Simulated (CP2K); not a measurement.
# C3H9B (BH2(nPr)): PM6

Aim: the energy change on altering one bond length of C3H9B (BH2(nPr)) at PM6, from 2 runs. 

The calculation is run with CP2K 2026.2.

2 further runs of the same task are left out: 2 that didn't finish.

### 1 The molecule

C3H9B has 13 atoms, charge 0, and is taken as a singlet. SMILES: `[H]B([H])CCC`. The coordinates come from a GFN2-xTB relaxation. This is one conformer, not always the lowest.

Bond lengths: B1–C4 1.573 Å, C4–C5 1.543 Å, C5–C6 1.524 Å, B1–H2 1.169 Å, B1–H3 1.170 Å, C4–H7 1.092 Å, C4–H8 1.092 Å, C5–H9 1.092 Å, C5–H10 1.092 Å, C6–H11 1.088 Å, C6–H12 1.088 Å, C6–H13 1.088 Å. Some angles: B1–C4–C5 108.8°, C4–C5–C6 111.6°, B1–C4–H7 112.4°, B1–C4–H8 113.2°, C5–C4–H7 107.3°, C5–C4–H8 107.6°, H2–B1–C4 120.7°, H3–B1–C4 119.9°, C4–C5–H9 109.3°, C4–C5–H10 109.4°.

### 2 Energy and forces at PM6

Contents of mol.inp:

```
&GLOBAL
 PROJECT mol
 RUN_TYPE ENERGY_FORCE
 PRINT_LEVEL MEDIUM
&END GLOBAL

&FORCE_EVAL
 METHOD QUICKSTEP
 &DFT
  CHARGE 0
  MULTIPLICITY 1
  &QS
   METHOD PM6
   EPS_DEFAULT 1.0E-10
   &SE
    &COULOMB
     CUTOFF [angstrom] 50
     RC_RANGE [angstrom] 0
    &END COULOMB
    &EXCHANGE
     CUTOFF [angstrom] 50
     RC_RANGE [angstrom] 0
    &END EXCHANGE
   &END SE
  &END QS
  &POISSON
   PERIODIC NONE
   POISSON_SOLVER ANALYTIC
  &END POISSON
  &SCF
   SCF_GUESS ATOMIC
   EPS_SCF 1.0E-06
   MAX_SCF 50
   &OT ON
    MINIMIZER DIIS
    PRECONDITIONER FULL_SINGLE_INVERSE
   &END OT
   &OUTER_SCF
    EPS_SCF 1.0E-06
    MAX_SCF 8
   &END OUTER_SCF
  &END SCF
  &PRINT
   &MOMENTS
    PERIODIC F
    REFERENCE COM
    MAX_MOMENT 1
   &END MOMENTS
   &MO_CUBES
    NLUMO 1
    NHOMO -1
    WRITE_CUBE F
   &END MO_CUBES
   &HIRSHFELD OFF
   &END HIRSHFELD
  &END PRINT
 &END DFT
 &SUBSYS
  &CELL
   ABC [angstrom] 12 12.9 11
   PERIODIC NONE
  &END CELL
  &COORD
   B      6.822200     7.907340     6.417865
   H      7.991260     7.927380     6.438215
   H      6.234390     8.911650     6.297315
   C      6.041700     6.542860     6.476285
   C      5.722320     6.091480     5.035565
   C      4.954720     4.775080     5.016655
   H      5.091050     6.628550     7.007105
   H      6.609780     5.742870     6.954785
   H      6.654530     5.975890     4.478345
   H      5.132560     6.863370     4.536655
   H      4.008740     4.876170     5.544525
   H      4.746010     4.470800     3.992895
   H      5.532430     3.988350     5.497465
  &END COORD
 &END SUBSYS
 &PRINT
  &FORCES ON
  &END FORCES
 &END PRINT
&END FORCE_EVAL
```

Run with:

```bash
OMP_NUM_THREADS=1 cp2k.psmp -i mol.inp -o mol.out
```

Output:

```text
CP2K| version string:                                       CP2K version 2026.2
[...]
 GLOBAL| Method name                                                        CP2K
[...]
 GLOBAL| Run type                                                   ENERGY_FORCE
[...]
                             - Atoms:                                         13
[...]
                             - Spherical basis functions:                     25
[...]
 Number of electrons:                                                         24
[...]
     1 OT DIIS     0.80E-01    0.0     0.27005122       -13.9212935523 -1.39E+01
[...]
     9 OT DIIS     0.80E-01    0.0     0.00000091       -20.0168912638 -4.71E-10
  *** SCF run converged in     9 steps ***
  Core-core repulsion energy [eV]:                           1558.96772857956626
  Core Hamiltonian energy [eV]:                              -842.74270376035156
  Two-electron integral energy [eV]:                        -2521.82467322459115
  Electronic energy [eV]:                                   -2103.65504037264691
  Total energy [eV]:                                         -544.68731179308077
  Atomic reference energy [eV]:                               544.81423545872417
  Heat of formation [kcal/mol]:                                 2.92692949446963
[...]
 SE_DIPOLE| Moment [Debye]          0.27662422       0.41334656       0.14455530
 SE_DIPOLE| Derivative [a.u.]       0.00000000       0.00000000       0.00000000
 *** WARNING in qs_scf_post_se.F:140 :: Printing of MO cube files not ***
 *** implemented for Semi-Empirical method.                           ***
 ENERGY| Total FORCE_EVAL ( QS ) energy [hartree]            -20.016891263788906
 FORCES| Atomic forces [hartree/bohr]
 FORCES|   Atom     x               y               z               |f|
 FORCES|      1 -4.86760315E-03 -7.64217984E-03 -3.55978103E-03   9.73491213E-03
 FORCES|      2  7.62483789E-03 -2.17292462E-03  1.50519375E-03   8.07002865E-03
 FORCES|      3 -5.59691047E-03  5.56738744E-03  1.87030838E-04   7.89659358E-03
 FORCES|      4 -2.77779204E-03 -4.86382983E-03 -9.01938267E-03   1.06170727E-02
 FORCES|      5  4.22495646E-03  6.25705538E-03  8.61089618E-03   1.14520100E-02
 FORCES|      6  1.48070821E-03  2.49479497E-03  5.35913357E-04   2.95020370E-03
 FORCES|      7 -2.27445465E-03  3.88158654E-03  6.75625111E-03   8.11706764E-03
 FORCES|      8  4.62864088E-03 -2.65780828E-04  6.02115837E-03   7.59929628E-03
 FORCES|      9  6.73263167E-03 -1.42540062E-04 -5.70945752E-03   8.82873446E-03
 FORCES|     10 -3.81248300E-03  6.06445843E-03 -5.32820318E-03   8.92762185E-03
 FORCES|     11 -4.42374985E-03 -1.82991492E-03  1.72878010E-03   5.08987544E-03
 FORCES|     12 -1.60695542E-03 -2.55472528E-03 -3.29241302E-03   4.46642032E-03
 FORCES|     13  6.68173465E-04 -4.79338736E-03  1.56401372E-03   5.08617312E-03
[...]
```

Run time: 1.1 s. Hardware: 1 thread of Arm Neoverse N1, shared host; peak memory 0.14 GiB.

### 3 The distorted shape

Contents of qs.inp:

```
&FORCE_EVAL
   METHOD QUICKSTEP
   &DFT
      &QS
         METHOD PM6
         EPS_DEFAULT 1.0E-10
         &SE
            &COULOMB
               CUTOFF [angstrom] 50
               RC_RANGE [angstrom] 0
            &END COULOMB
            &EXCHANGE
               CUTOFF [angstrom] 50
               RC_RANGE [angstrom] 0
            &END EXCHANGE
         &END SE
      &END QS
      ! cluster boundary conditions
      &POISSON
         PERIODIC NONE
         POISSON_SOLVER ANALYTIC
      &END POISSON
      ! self-consistent field
      &SCF
         SCF_GUESS ATOMIC
         EPS_SCF 1.0E-06
         MAX_SCF 50
         &OT
            MINIMIZER DIIS
            PRECONDITIONER FULL_SINGLE_INVERSE
         &END OT
         &OUTER_SCF
            EPS_SCF 1.0E-06
            MAX_SCF 8
         &END OUTER_SCF
      &END SCF
      ! extra output
      &PRINT
         &MOMENTS
            PERIODIC F
            REFERENCE COM
            MAX_MOMENT 1
         &END MOMENTS
         &MO_CUBES
            NLUMO 1
            NHOMO -1
            WRITE_CUBE F
         &END MO_CUBES
         &HIRSHFELD OFF
         &END HIRSHFELD
      &END PRINT
   &END DFT
   &SUBSYS
      ! box in angstrom
      &CELL
         ABC 12 13 11.2
         PERIODIC NONE
      &END CELL
      &COORD
         B      6.838168     7.979909     6.589899
         H      8.007228     7.999948     6.610249
         H      6.250358     8.984218     6.469349
         C      6.057668     6.615428     6.648319
         C      5.706352     6.118912     5.063531
         C      4.938752     4.802512     5.044621
         H      5.107018     6.701118     7.179139
         H      6.625748     5.815438     7.126819
         H      6.638562     6.003322     4.506311
         H      5.116592     6.890802     4.564621
         H      3.992772     4.903602     5.572491
         H      4.730042     4.498232     4.020861
         H      5.516462     4.015782     5.525431
      &END COORD
   &END SUBSYS
   &PRINT
      &FORCES ON
      &END FORCES
   &END PRINT
&END FORCE_EVAL

&GLOBAL
   PROJECT_NAME qs
   RUN_TYPE ENERGY_FORCE
   PRINT_LEVEL MEDIUM
&END GLOBAL
```

Run with:

```bash
OMP_NUM_THREADS=1 cp2k.psmp -i qs.inp > qs.out 2>&1
```

Output:

```text
CP2K| version string:                                       CP2K version 2026.2
[...]
 GLOBAL| Method name                                                        CP2K
[...]
 GLOBAL| Run type                                                   ENERGY_FORCE
[...]
                             - Atoms:                                         13
[...]
                             - Spherical basis functions:                     25
[...]
 Number of electrons:                                                         24
[...]
     1 OT DIIS     0.80E-01    0.0     0.26867492       -13.9716722851 -1.40E+01
[...]
     9 OT DIIS     0.80E-01    0.0     0.00000073       -20.0050148806 -3.61E-10
  *** SCF run converged in     9 steps ***
  Core-core repulsion energy [eV]:                           1528.51882481225289
  Core Hamiltonian energy [eV]:                              -840.69676575779715
  Two-electron integral energy [eV]:                        -2464.37239605481818
  Electronic energy [eV]:                                   -2072.88296378520636
  Total energy [eV]:                                         -544.36413897295347
  Atomic reference energy [eV]:                               544.81423545872417
  Heat of formation [kcal/mol]:                                10.37947236144727
[...]
 SE_DIPOLE| Moment [Debye]          0.33543450       0.51059208       0.23553218
 SE_DIPOLE| Derivative [a.u.]       0.00000000       0.00000000       0.00000000
 *** WARNING in qs_scf_post_se.F:140 :: Printing of MO cube files not ***
 *** implemented for Semi-Empirical method.                           ***
 ENERGY| Total FORCE_EVAL ( QS ) energy [hartree]            -20.005014880648602
 FORCES| Atomic forces [hartree/bohr]
 FORCES|   Atom     x               y               z               |f|
 FORCES|      1 -7.89411290E-03 -1.26042472E-02 -7.91730096E-03   1.68483744E-02
 FORCES|      2  7.60120246E-03 -2.18720313E-03  1.78914115E-03   8.10944896E-03
 FORCES|      3 -5.58155845E-03  5.57287529E-03  4.40245961E-04   7.89965507E-03
 FORCES|      4 -1.20748539E-02 -1.77186329E-02 -5.54818601E-02   5.94809957E-02
 FORCES|      5  1.20411037E-02  1.68578198E-02  5.29148758E-02   5.68256839E-02
 FORCES|      6  5.25082200E-03  8.61097529E-03  6.22955332E-03   1.18544237E-02
 FORCES|      7 -6.71936371E-04  1.40232320E-03 -1.60321345E-03   2.23345074E-03
 FORCES|      8  1.26589246E-03  1.42072372E-04 -2.09904684E-03   2.45533418E-03
 FORCES|      9  5.54039830E-03  2.32448397E-03  2.61131074E-03   6.55119705E-03
 FORCES|     10 -6.04010794E-04  5.95443349E-03  2.83066506E-03   6.62063229E-03
 FORCES|     11 -4.24224013E-03 -1.68518072E-03  1.93050413E-03   4.95613575E-03
 FORCES|     12 -1.34887353E-03 -2.10802132E-03 -3.41687060E-03   4.23535340E-03
 FORCES|     13  7.18167225E-04 -4.56169821E-03  1.77199577E-03   4.94619285E-03
[...]
```

It took 1.1 s on 1 thread of Arm Neoverse N1, shared host; peak memory 0.14 GiB.

### 4 Outcome

At PM6:

```
                                                         quantity          value
                                        first shape: total energy   -20.01689 Eh
                                       first shape: dipole moment         0.52 D
           first shape: heat of formation at this unrelaxed shape   2.9 kcal/mol
                            first shape: largest force on an atom     0.589 eV/Å
                                    distorted shape: total energy   -20.00501 Eh
                                   distorted shape: dipole moment         0.65 D
       distorted shape: heat of formation at this unrelaxed shape  10.4 kcal/mol
                        distorted shape: largest force on an atom     3.059 eV/Å
energy change with the C4–C5 bond stretched from 1.543 to 1.697 Å       0.323 eV
```

What this shows: With the C4–C5 bond stretched from 1.543 to 1.697 Å the energy rises by 0.32 eV (7.5 kcal/mol). The first shape isn't relaxed at this level, so the change isn't measured from a minimum. The largest force (first shape) is 0.59 eV/Å: the shape isn't a stationary point for this species at this level.
